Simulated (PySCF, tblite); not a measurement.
# CHF3O3S: protonation, NMR shifts, electronic excitations, part 3 of 4

tblite 0.8.0 and PySCF 2.14.0. Atoms count from 0. Earlier steps stand in the parts before.

## 20. Protonation: wB97X-D3(BJ)/def2-TZVP

This step combines the energies above: geometries from PBE0-D3(BJ)/def2-SVP, zero-point and thermal terms from PBE0-D3(BJ)/def2-SVP.

Job settings and geometry (Å):

```
{"job": {"kind": "pa", "geom": {"xc": "PBE0", "basis": "def2-SVP", "d3": "d3bj", "grid": 1}, "hess": 1, "level": {"xc": "wB97X", "basis": "def2-TZVP", "d3": "d3bj", "solvents": ["toluene"]}}, "charge": 0, "multiplicity": 1}
O     -0.956590     1.190139     1.292836
S     -0.724236     0.442083     0.089845
O     -1.117704     0.877261    -1.230041
O     -1.277751    -1.050231     0.328752
C      1.089082     0.061151     0.018883
F      1.743058     1.170027    -0.257359
F      1.492488    -0.418828     1.175319
F      1.304360    -0.831739    -0.933759
H     -1.525907    -1.424431    -0.532384
```

Output (the driver's rows laid out field by field):

```text
protonation site by site, wB97X-D3(BJ)/def2-TZVP // PBE0-D3(BJ)/def2-SVP

row 1
  formula                 CH2F3O3S
  charge                  1
  multiplicity            1
  smiles                  O=[S@](O)(=[OH+])C(F)(F)F
  kept                    yes
  pieces                  1
  point_group             C1
  atom                    0
  element                 O
  electronic              718.5
  enthalpy                696.31
  free_energy             668.64
  solution                toluene 813.88
  share_gas               1.0
  share_solution          toluene 1.0

row 2
  formula                 CH2F3O3S
  charge                  1
  multiplicity            1
  smiles                  O=S(=O)([OH2+])C(F)(F)F
  kept                    yes
  pieces                  1
  point_group             C1
  atom                    3
  element                 O
  electronic              657.65
  enthalpy                634.08
  free_energy             609.12
  solution                toluene 754.27
  share_gas               3.737e-11
  share_solution          toluene 3.604e-11
```

Wall time 33 min (1 thread of Arm Neoverse N1, shared host); peak memory 1.4 GiB.

Energy given off on adding a proton (kJ/mol, gas phase, 298 K for the thermal columns):

```csv
site,product,electronic,enthalpy,free energy
O0,O=[S@](O)(=[OH+])C(F)(F)F,718.5,696.3,668.6
O3,O=S(=O)([OH2+])C(F)(F)F,657.6,634.1,609.1
```

Free energies in a continuum (kJ/mol, same sign; the bare proton is left unsolvated, so these are no solution acidities or basicities): toluene: O0 813.9, O3 754.3.

## 21. NMR shifts: GIAO PBE0/pcSseg-1

Job settings and geometry (Å):

```
{"job": {"kind": "nmr", "xc": "PBE0", "basis": "pcSseg-1", "pop": false}, "charge": 0, "multiplicity": 1}
O     -0.956590     1.190139     1.292836
S     -0.724236     0.442083     0.089845
O     -1.117704     0.877261    -1.230041
O     -1.277751    -1.050231     0.328752
C      1.089082     0.061151     0.018883
F      1.743058     1.170027    -0.257359
F      1.492488    -0.418828     1.175319
F      1.304360    -0.831739    -0.933759
H     -1.525907    -1.424431    -0.532384
```

With the program's defaults for keys left out, this is: GIAO PBE0/pcSseg-1 NMR shielding, non-relativistic, gas phase.

The program printed:

```text
coarse grid: 9848 points
cycle   1  E = -960.7633894813  dE =  2.296e+00  |g| = 1.518e+00  |ddm| = 3.110e+00
cycle   2  E = -959.6324745998  dE =  1.131e+00  |g| = 2.973e+00  |ddm| = 2.835e+00
cycle   3  E = -961.1599023773  dE = -1.527e+00  |g| = 2.542e-01  |ddm| = 2.050e+00
cycle   4  E = -961.1657358432  dE = -5.833e-03  |g| = 1.821e-01  |ddm| = 2.670e-01
cycle   5  E = -961.1712703707  dE = -5.535e-03  |g| = 2.546e-02  |ddm| = 1.172e-01
cycle   6  E = -961.1713811976  dE = -1.108e-04  |g| = 9.802e-03  |ddm| = 2.337e-02
cycle   7  E = -961.1713948934  dE = -1.370e-05  |g| = 3.962e-03  |ddm| = 7.952e-03
cycle   8  E = -961.1713976269  dE = -2.733e-06  |g| = 8.588e-04  |ddm| = 2.858e-03
final grid: 96768 points
cycle   9  E = -961.2678782159  dE = -3.326e-05  |g| = 9.211e-03  |ddm| = 1.946e-02
cycle  10  E = -961.2678606829  dE =  1.753e-05  |g| = 1.353e-02  |ddm| = 1.488e-02
cycle  11  E = -961.2678923407  dE = -3.166e-05  |g| = 1.789e-03  |ddm| = 9.227e-03
cycle  12  E = -961.2678928940  dE = -5.534e-07  |g| = 4.265e-04  |ddm| = 1.525e-03
cycle  13  E = -961.2678929206  dE = -2.651e-08  |g| = 1.785e-04  |ddm| = 3.573e-04
cycle  14  E = -961.2678929261  dE = -5.532e-09  |g| = 4.687e-05  |ddm| = 1.401e-04
cycle  15  E = -961.2678929264  dE = -3.229e-10  |g| = 2.064e-05  |ddm| = 3.976e-05
converged SCF energy = -961.2678929264

GIAO shielding tensors (ppm)
atom      isotropic    diamagn.    paramagn.     s11        s22        s33       span
  0 O      112.676     396.504    -283.828     72.019    119.201    146.807     74.789
  1 S      186.531    1050.289    -863.758     25.235    126.712    407.646    382.410
  2 O      101.541     398.645    -297.103     46.202    104.904    153.518    107.316
  3 O      132.610     393.978    -261.367     51.532     64.803    281.496    229.964
  4 C       59.316     246.719    -187.403     49.726     62.636     65.586     15.860
  5 F      266.746     471.034    -204.288    207.212    248.271    344.755    137.544
  6 F      263.382     471.975    -208.593    205.779    240.124    344.244    138.465
  7 F      263.955     473.547    -209.592    204.124    237.304    350.437    146.313
  8 H       26.351      30.686      -4.335     21.175     22.102     35.775     14.600
```

Wall time 24 s (1 thread of Arm Neoverse N1, shared host); peak memory 0.86 GiB.

Shifts follow as δ = σ(reference) − σ, with reference shieldings (ppm) from runs at the same level and on the same kind of geometry: ¹H TMS 31.27, ¹³C TMS 184.4, ¹⁹F CFCl3 177.2, ¹⁷O H2O 334.6, ³³S CS2 496. The references are single molecules in the gas phase, so shifts against H2O, NH3, PH3, H3PO4 or CFCl3 are not on the usual liquid scales and can be off by tens of ppm. Atoms listed in one row are averaged.

```csv
atoms,environment,σ (ppm),δ (ppm),δ scaled to CDCl3
C4,CF3 carbon,59.3,125.1,117.4
H8,hydrogen on an oxygen bonded to S,26.35,4.92,–
"O0, O2",S=O oxygen,107.1,227.5,–
O3,"oxygen bonded to S, H",132.6,202.0,–
S1,sulfonyl sulfur,187,309,–
"F5, F6, F7",fluorine of an SCF3 group,264.7,-87.4,–
```

The scaled column applies a straight-line fit of computed shieldings to shifts measured in CDCl3, with any fitted terms for Cl, Br or S neighbours, and one for carbons that bear F (root-mean-square error 0.21 ppm for H, 2.0 ppm for C).

## 22. Electronic excitations: TDDFT PBE0/def2-SVPD

Settings changed since step 21:

```diff
@@ -1,2 +1,2 @@
-{"job": {"kind": "nmr", "xc": "PBE0", "basis": "pcSseg-1", "pop": false}, "charge": 0, "multiplicity": 1}
+{"job": {"kind": "uv", "xc": "PBE0", "basis": "def2-SVPD", "nstates": 6, "ntriplets": 0}, "charge": 0, "multiplicity": 1}
 O     -0.956590     1.190139     1.292836
```

Method: TDDFT PBE0/def2-SVPD, vertical, gas phase, core orbitals frozen in the response.

The program printed:

```text
coarse grid: 9848 points
cycle   1  E = -960.3174761885  dE =  2.237e+00  |g| = 1.431e+00  |ddm| = 4.000e+00
cycle   2  E = -959.2154687560  dE =  1.102e+00  |g| = 2.858e+00  |ddm| = 3.783e+00
cycle   3  E = -960.6901906810  dE = -1.475e+00  |g| = 2.443e-01  |ddm| = 2.729e+00
cycle   4  E = -960.6960168881  dE = -5.826e-03  |g| = 1.735e-01  |ddm| = 3.731e-01
cycle   5  E = -960.7014464160  dE = -5.430e-03  |g| = 2.443e-02  |ddm| = 1.608e-01
cycle   6  E = -960.7015600144  dE = -1.136e-04  |g| = 8.516e-03  |ddm| = 3.216e-02
cycle   7  E = -960.7015708412  dE = -1.083e-05  |g| = 3.449e-03  |ddm| = 9.018e-03
cycle   8  E = -960.7015729629  dE = -2.122e-06  |g| = 9.732e-04  |ddm| = 3.439e-03
final grid: 96768 points
cycle   9  E = -960.8248198452  dE = -3.006e-05  |g| = 8.380e-03  |ddm| = 5.086e-02
cycle  10  E = -960.8248033811  dE =  1.646e-05  |g| = 1.262e-02  |ddm| = 1.937e-02
cycle  11  E = -960.8248330026  dE = -2.962e-05  |g| = 1.688e-03  |ddm| = 1.166e-02
cycle  12  E = -960.8248335486  dE = -5.461e-07  |g| = 4.259e-04  |ddm| = 1.933e-03
cycle  13  E = -960.8248335778  dE = -2.920e-08  |g| = 1.647e-04  |ddm| = 4.774e-04
cycle  14  E = -960.8248335830  dE = -5.128e-09  |g| = 4.379e-05  |ddm| = 1.744e-04
cycle  15  E = -960.8248335833  dE = -2.963e-10  |g| = 1.993e-05  |ddm| = 5.237e-05
converged SCF energy = -960.8248335833

Static polarisability (au): isotropic 46.924, principal 45.041 47.389 48.342

Singlet excitations
state   eV       nm        f      main configurations
  1   8.2853    149.6   0.00661   H->L 0.72, H-1->L 0.20
  2   8.5009    145.8   0.03302   H-1->L 0.69, H->L 0.20
  3   8.6546    143.3   0.00902   H->L+1 0.62, H-2->L 0.16
  4   8.8224    140.5   0.02581   H-1->L+1 0.67, H->L+1 0.12
  5   8.9689    138.2   0.00623   H-2->L 0.64, H-2->L+1 0.17
  6   9.1892    134.9   0.00717   H-2->L+1 0.69
```

Run time: 45 s. Hardware: 1 thread of Arm Neoverse N1, shared host; peak memory 0.9 GiB.

Frontier orbitals and where they lie:

| orbital | eV | atoms |
| --- | --- | --- |
| HOMO−3 | -11.19 | O3 35 %, O0 29 %, O2 19 % |
| HOMO−2 | -10.76 | O2 42 %, O0 40 %, S1 11 % |
| HOMO−1 | -10.28 | O2 40 %, O0 29 %, S1 10 % |
| HOMO | -10.15 | O0 35 %, O2 32 %, O3 9 % |
| LUMO | -0.49 | S1 29 %, O3 25 %, H8 20 % |
| LUMO+1 | 0.24 | S1 35 %, O0 15 %, O2 15 % |
| LUMO+2 | 0.77 | S1 30 %, C4 17 %, F7 13 % |

With each of the 6 states as a Gaussian band of 0.4 eV half-width at 1/e, the curve within the window shown has maxima at 144 nm (ε 2,700) L/(mol cm). Beyond the last state computed it falls off for lack of states. The curve at chosen wavelengths:

(nm, ε (L/mol/cm)): (131, 284), (132, 413), (133, 575), (135, 995), (136, 1245), (137, 1511), (138, 1780), (139, 2038), (141, 2463), (142, 2603), (143, 2680), (144, 2689), (145, 2631), (147, 2332), (148, 2113), (149, 1866), (150, 1607), (151, 1350), (153, 884), (154, 691), (155, 527), (156, 393), (157, 287), (159, 144), (160, 99), (161, 66)

Ground-state properties from the same run:

```csv
property,computed
dipole moment (D),2.70
polarisability (Å³),6.95
HOMO–LUMO gap (eV),9.66
−ε(HOMO) (eV),10.15
```

## 23. NMR shifts (CH2F3O3S+, O=[S@](O)(=[OH+])C(F)(F)F, multiplicity 1): GIAO PBE0/pcSseg-1

Job settings and geometry (Å):

```
{"job": {"kind": "nmr", "xc": "PBE0", "basis": "pcSseg-1", "pop": false}, "charge": 1, "multiplicity": 1}
O     -1.046525     0.794126     1.438010
S     -0.687106     0.239418     0.017487
O     -1.310523     0.909352    -1.077788
O     -0.945179    -1.281092     0.195091
C      1.230360     0.226472    -0.012349
F      1.564166     1.452980     0.265761
F      1.632471    -0.611112     0.886252
F      1.570052    -0.121247    -1.210702
H     -1.869689    -1.569118     0.029472
H     -1.295407     1.743000     1.440857
```

Level: GIAO PBE0/pcSseg-1 NMR shielding, non-relativistic, gas phase.

The program printed:

```text
coarse grid: 10472 points
cycle   1  E = -961.0569333904  dE =  2.678e+00  |g| = 1.460e+00  |ddm| = 3.154e+00
cycle   2  E = -960.0176704835  dE =  1.039e+00  |g| = 2.849e+00  |ddm| = 2.654e+00
cycle   3  E = -961.4092507528  dE = -1.392e+00  |g| = 4.331e-01  |ddm| = 1.907e+00
cycle   4  E = -961.4379316652  dE = -2.868e-02  |g| = 1.898e-01  |ddm| = 3.844e-01
cycle   5  E = -961.4441793257  dE = -6.248e-03  |g| = 2.141e-02  |ddm| = 1.172e-01
cycle   6  E = -961.4442567011  dE = -7.738e-05  |g| = 8.147e-03  |ddm| = 1.959e-02
cycle   7  E = -961.4442669106  dE = -1.021e-05  |g| = 2.767e-03  |ddm| = 6.737e-03
cycle   8  E = -961.4442681302  dE = -1.220e-06  |g| = 8.422e-04  |ddm| = 1.915e-03
final grid: 102136 points
cycle   9  E = -961.5406499788  dE = -3.910e-05  |g| = 8.352e-03  |ddm| = 1.893e-02
cycle  10  E = -961.5406377013  dE =  1.228e-05  |g| = 1.171e-02  |ddm| = 1.302e-02
cycle  11  E = -961.5406614347  dE = -2.373e-05  |g| = 1.943e-03  |ddm| = 8.035e-03
cycle  12  E = -961.5406620791  dE = -6.445e-07  |g| = 4.831e-04  |ddm| = 1.546e-03
cycle  13  E = -961.5406621157  dE = -3.655e-08  |g| = 1.694e-04  |ddm| = 3.925e-04
cycle  14  E = -961.5406621211  dE = -5.395e-09  |g| = 3.025e-05  |ddm| = 1.383e-04
cycle  15  E = -961.5406621212  dE = -1.457e-10  |g| = 6.415e-06  |ddm| = 2.232e-05
converged SCF energy = -961.5406621212

GIAO shielding tensors (ppm)
atom      isotropic    diamagn.    paramagn.     s11        s22        s33       span
  0 O      139.591     391.547    -251.956     72.120     83.670    262.983    190.863
  1 S      155.125    1050.357    -895.232     22.512     87.157    355.707    333.195
  2 O       92.114     394.693    -302.578     45.227     96.016    135.099     89.872
  3 O      152.071     393.397    -241.326     56.528    140.321    259.364    202.836
  4 C       55.470     245.130    -189.660     45.114     58.398     62.897     17.783
  5 F      238.711     469.402    -230.691    180.794    213.933    321.406    140.612
  6 F      231.946     469.674    -237.728    168.030    215.045    312.762    144.732
  7 F      236.687     469.344    -232.657    180.934    215.199    313.928    132.994
  8 H       23.654      26.418      -2.764     17.875     18.429     34.658     16.783
  9 H       24.075      27.062      -2.986     18.366     19.240     34.620     16.255
```

Wall time 25 s (1 thread of Arm Neoverse N1, shared host); peak memory 0.92 GiB.

The references, computed at this level on geometries of the same kind, shield at (ppm): ¹H TMS 31.27, ¹³C TMS 184.4, ¹⁹F CFCl3 177.2, ¹⁷O H2O 334.6, ³³S CS2 496. Their shielding less the atom's gives the shift. The references are single molecules in the gas phase, so shifts against H2O, NH3, PH3, H3PO4 or CFCl3 are not on the usual liquid scales and can be off by tens of ppm. Atoms listed in one row are averaged.

```
     atoms                        environment  σ (ppm)  δ (ppm)
        C4            carbon bonded to 3 F, S     55.5    128.9
    H8, H9  hydrogen on an oxygen bonded to S    23.86     7.40
        O2                 oxygen bonded to S     92.1    242.4
    O0, O3              oxygen bonded to S, H    145.8    188.7
        S1            sulfur bonded to C, 3 O      155      341
F5, F6, F7               fluorine bonded to C    235.8    -58.5
```

## 24. Electronic excitations (CH₂F₃O₃S+, O=[S@](O)(=[OH+])C(F)(F)F, multiplicity 1): TDDFT PBE0/def2-SVPD

Settings changed since step 23:

```diff
@@ -1,2 +1,2 @@
-{"job": {"kind": "nmr", "xc": "PBE0", "basis": "pcSseg-1", "pop": false}, "charge": 1, "multiplicity": 1}
+{"job": {"kind": "uv", "xc": "PBE0", "basis": "def2-SVPD", "nstates": 6, "ntriplets": 0}, "charge": 1, "multiplicity": 1}
 O     -1.046525     0.794126     1.438010
```

Level: TDDFT PBE0/def2-SVPD, vertical, gas phase, core orbitals frozen in the response.

The program printed:

```text
coarse grid: 10472 points
cycle   1  E = -960.6105839962  dE =  2.620e+00  |g| = 1.381e+00  |ddm| = 4.248e+00
cycle   2  E = -959.6295559081  dE =  9.810e-01  |g| = 2.715e+00  |ddm| = 3.606e+00
cycle   3  E = -960.9455819241  dE = -1.316e+00  |g| = 4.067e-01  |ddm| = 2.522e+00
cycle   4  E = -960.9721340745  dE = -2.655e-02  |g| = 1.800e-01  |ddm| = 5.064e-01
cycle   5  E = -960.9781449413  dE = -6.011e-03  |g| = 2.233e-02  |ddm| = 1.707e-01
cycle   6  E = -960.9782364927  dE = -9.155e-05  |g| = 7.805e-03  |ddm| = 3.218e-02
cycle   7  E = -960.9782465357  dE = -1.004e-05  |g| = 2.585e-03  |ddm| = 9.409e-03
cycle   8  E = -960.9782476754  dE = -1.140e-06  |g| = 7.481e-04  |ddm| = 2.767e-03
final grid: 102136 points
cycle   9  E = -961.1017138238  dE = -3.505e-05  |g| = 7.394e-03  |ddm| = 5.441e-02
cycle  10  E = -961.1017042175  dE =  9.606e-06  |g| = 1.032e-02  |ddm| = 1.847e-02
cycle  11  E = -961.1017239959  dE = -1.978e-05  |g| = 1.636e-03  |ddm| = 1.033e-02
cycle  12  E = -961.1017244893  dE = -4.935e-07  |g| = 4.379e-04  |ddm| = 1.837e-03
cycle  13  E = -961.1017245215  dE = -3.215e-08  |g| = 1.543e-04  |ddm| = 4.970e-04
cycle  14  E = -961.1017245263  dE = -4.813e-09  |g| = 2.777e-05  |ddm| = 1.742e-04
cycle  15  E = -961.1017245265  dE = -1.405e-10  |g| = 7.198e-06  |ddm| = 3.667e-05
converged SCF energy = -961.1017245265

Static polarisability (au): isotropic 45.502, principal 43.158 44.345 49.002

Singlet excitations
state   eV       nm        f      main configurations
  1   8.3733    148.1   0.02656   H->L+1 0.66, H->L 0.23
  2   8.5975    144.2   0.02413   H-1->L 0.70, H->L 0.12
  3   8.6816    142.8   0.08787   H->L 0.43, H->L+1 0.18, H-1->L 0.15
  4   8.9141    139.1   0.00981   H-1->L+1 0.44, H->L+2 0.34, H-2->L 0.10
  5   9.1350    135.7   0.00693   H-1->L+2 0.66, H-2->L 0.09
  6   9.2279    134.4   0.05489   H-2->L 0.52, H-1->L+2 0.12, H-2->L+1 0.11
```

It took 51 s on 1 thread of Arm Neoverse N1, shared host; peak memory 0.89 GiB.

The orbitals next to the gap, with their largest atomic shares:

| orbital | eV | atoms |
| --- | --- | --- |
| HOMO−3 | -18.01 | O3 60 %, O2 11 %, S1 9 % |
| HOMO−2 | -17.24 | O0 52 %, O2 20 %, S1 8 % |
| HOMO−1 | -16.55 | O2 58 %, O3 19 %, O0 14 % |
| HOMO | -16.11 | O2 42 %, S1 14 %, F6 10 % |
| LUMO | -6.22 | C4 24 %, S1 20 %, O0 17 % |
| LUMO+1 | -5.87 | S1 34 %, O3 19 %, O2 15 % |
| LUMO+2 | -5.41 | S1 32 %, O2 18 %, O0 11 % |

With each of the 6 states as a Gaussian band of 0.4 eV half-width at 1/e, the curve within the window shown has maxima at 143 nm (ε 5,800) L/(mol cm). Beyond the last state computed it falls off for lack of states. The curve at chosen wavelengths:

| nm | ε (L/mol/cm) |
| --- | --- |
| 130 | 1456 |
| 131 | 1916 |
| 132 | 2386 |
| 133 | 2839 |
| 135 | 3637 |
| 136 | 3996 |
| 137 | 4348 |
| 138 | 4702 |
| 139 | 5052 |
| 140 | 5372 |
| 142 | 5771 |
| 143 | 5777 |
| 144 | 5629 |
| 145 | 5331 |
| 146 | 4905 |
| 147 | 4386 |
| 149 | 3230 |
| 150 | 2666 |
| 151 | 2146 |
| 152 | 1688 |
| 153 | 1298 |
| 154 | 976 |
| 156 | 518 |
| 157 | 366 |
| 158 | 253 |
| 159 | 172 |

Further results of this job:

```csv
property,computed
polarisability (Å³),6.74
HOMO–LUMO gap (eV),9.89
−ε(HOMO) (eV),16.11
```

## 25. NMR shifts (CH₂F₃O₃S+, O=S(=O)([OH2+])C(F)(F)F, multiplicity 1): GIAO PBE0/pcSseg-1

Job settings and geometry (Å):

```
{"job": {"kind": "nmr", "xc": "PBE0", "basis": "pcSseg-1", "pop": false}, "charge": 1, "multiplicity": 1}
O     -1.100341     1.000054     1.300528
S     -0.642817     0.585527     0.015096
O     -1.192539     0.851591    -1.273970
O     -0.948231    -1.435926     0.144445
C      1.282835     0.278131    -0.018084
F      1.810397     1.456951    -0.041213
F      1.550801    -0.373463     1.064975
F      1.513282    -0.401842    -1.091073
H     -1.422667    -1.841732    -0.605954
H     -1.340145    -1.752066     0.980749
```

With the program's defaults for keys left out, this is: GIAO PBE0/pcSseg-1 NMR shielding, non-relativistic, gas phase.

The program printed:

```text
coarse grid: 10472 points
cycle   1  E = -961.0157389557  dE =  2.500e+00  |g| = 1.490e+00  |ddm| = 3.138e+00
cycle   2  E = -959.5923460316  dE =  1.423e+00  |g| = 3.190e+00  |ddm| = 2.912e+00
cycle   3  E = -961.4095577435  dE = -1.817e+00  |g| = 3.520e-01  |ddm| = 2.145e+00
cycle   4  E = -961.4245905180  dE = -1.503e-02  |g| = 2.134e-01  |ddm| = 3.355e-01
cycle   5  E = -961.4322104103  dE = -7.620e-03  |g| = 2.969e-02  |ddm| = 1.249e-01
cycle   6  E = -961.4323770393  dE = -1.666e-04  |g| = 1.112e-02  |ddm| = 3.217e-02
cycle   7  E = -961.4323945802  dE = -1.754e-05  |g| = 5.047e-03  |ddm| = 9.265e-03
cycle   8  E = -961.4323986574  dE = -4.077e-06  |g| = 1.945e-03  |ddm| = 3.856e-03
final grid: 102136 points
cycle   9  E = -961.5269577201  dE = -3.077e-05  |g| = 1.015e-02  |ddm| = 1.910e-02
cycle  10  E = -961.5269143761  dE =  4.334e-05  |g| = 1.828e-02  |ddm| = 1.794e-02
cycle  11  E = -961.5269738725  dE = -5.950e-05  |g| = 3.560e-03  |ddm| = 1.229e-02
cycle  12  E = -961.5269761764  dE = -2.304e-06  |g| = 7.523e-04  |ddm| = 2.512e-03
cycle  13  E = -961.5269762686  dE = -9.211e-08  |g| = 2.639e-04  |ddm| = 6.244e-04
cycle  14  E = -961.5269762801  dE = -1.150e-08  |g| = 9.421e-05  |ddm| = 2.106e-04
cycle  15  E = -961.5269762816  dE = -1.497e-09  |g| = 2.566e-05  |ddm| = 7.147e-05
cycle  16  E = -961.5269762817  dE = -1.248e-10  |g| = 3.118e-06  |ddm| = 1.838e-05
converged SCF energy = -961.5269762817

GIAO shielding tensors (ppm)
atom      isotropic    diamagn.    paramagn.     s11        s22        s33       span
  0 O      -64.639     395.799    -460.439   -240.627    -46.724     93.434    334.061
  1 S       42.089    1052.453   -1010.364   -209.778     48.009    288.035    497.813
  2 O      -65.111     395.869    -460.981   -243.375    -45.932     93.972    337.347
  3 O      187.291     392.589    -205.298    111.541    145.282    305.050    193.509
  4 C       52.208     245.150    -192.942     44.402     54.827     57.394     12.992
  5 F      220.889     467.509    -246.620    146.342    211.392    304.934    158.592
  6 F      223.686     470.275    -246.589    144.860    216.184    310.015    165.155
  7 F      224.375     470.222    -245.847    147.397    216.531    309.196    161.800
  8 H       25.279      28.056      -2.777     19.284     21.038     35.514     16.230
  9 H       25.293      28.051      -2.758     19.276     21.131     35.472     16.196
```

Run time: 26 s. Hardware: 1 thread of Arm Neoverse N1, shared host; peak memory 0.92 GiB.

The references, computed at this level on geometries of the same kind, shield at (ppm): ¹H TMS 31.27, ¹³C TMS 184.4, ¹⁹F CFCl3 177.2, ¹⁷O H2O 334.6, ³³S CS2 496. Their shielding less the atom's gives the shift. The references are single molecules in the gas phase, so shifts against H2O, NH3, PH3, H3PO4 or CFCl3 are not on the usual liquid scales and can be off by tens of ppm. Atoms listed in one row are averaged.

| atoms | environment | σ (ppm) | δ (ppm) |
| --- | --- | --- | --- |
| C4 | CF3 carbon | 52.2 | 132.2 |
| H8, H9 | hydrogen on an oxygen bonded to S | 25.29 | 5.98 |
| O0, O2 | S=O oxygen | -64.9 | 399.4 |
| O3 | oxygen bonded to S, 2 H | 187.3 | 147.3 |
| S1 | sulfonyl sulfur | 42 | 454 |
| F5, F6, F7 | fluorine of an SCF3 group | 223.0 | -45.7 |

(Part 3 of 4 ends here.)
